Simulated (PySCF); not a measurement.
# NOTh (Th(O)(N)-): the cost of one run

Method: PBE, Th Stuttgart RSC 1997 with ECP60, O def2-SVP, N def2-SVP; scalar-relativistic core potentials, no spin–orbit coupling; program: PySCF 2.14.0.

1 further run of the same task is left out (for a known fault of the program).

**1. Starting geometry**

3 atoms, charge -1, spin multiplicity 1.

Bond lengths: Th1–O2 1.975 Å, Th1–N3 1.909 Å. Angles: O2–Th1–N3 117.1°.

Geometry (Å):

```xyz
3
charge -1, multiplicity 1
Th   -0.5324    0.0150   -0.0207
O     0.4506   -0.0127    1.6925
N     0.5086   -0.0143   -1.6211
```

Formal oxidation states: Th +4. An earlier session relaxed this geometry at PBE, Th Stuttgart RSC 1997 with ECP60, O def2-SVP, N def2-SVP (singlet, point group Cs).

Its energy there is -537.442504 Eh.

**2. Atoms moved at random, σ = 0.1 Å**

The input, run.py (the lines that set the calculation):

```python
mol = gto.M(atom='''
Th    -0.52368    -0.07444    -0.07565
O      0.40882     0.15951     1.72710
N      0.54169    -0.09709    -1.60068''',
    basis={'Th': 'Stuttgart RSC 1997', 'O': 'def2-SVP', 'N': 'def2-SVP'},
    ecp={'Th': 'Stuttgart RSC 1997'},
    charge=-1, spin=0)
mf = dft.RKS(mol, xc='PBE')
mf.grids.atom_grid = (50, 194)  # f atoms: unpruned, at least (60, 302)
mf = mf.density_fit()  # fitting sets: Th AutoAux, O def2-universal-JKFIT, N def2-universal-JKFIT
mf.conv_tol = 1e-08; mf.max_cycle = 55
mf.kernel(dm0)  # dm0: the density of the relaxed state
```

The run is started by

```
$ OMP_NUM_THREADS=2 python run.py
```

**Question.** How long does this run take on 2 threads of Arm Neoverse V2, shared host?

About 5.7 s.
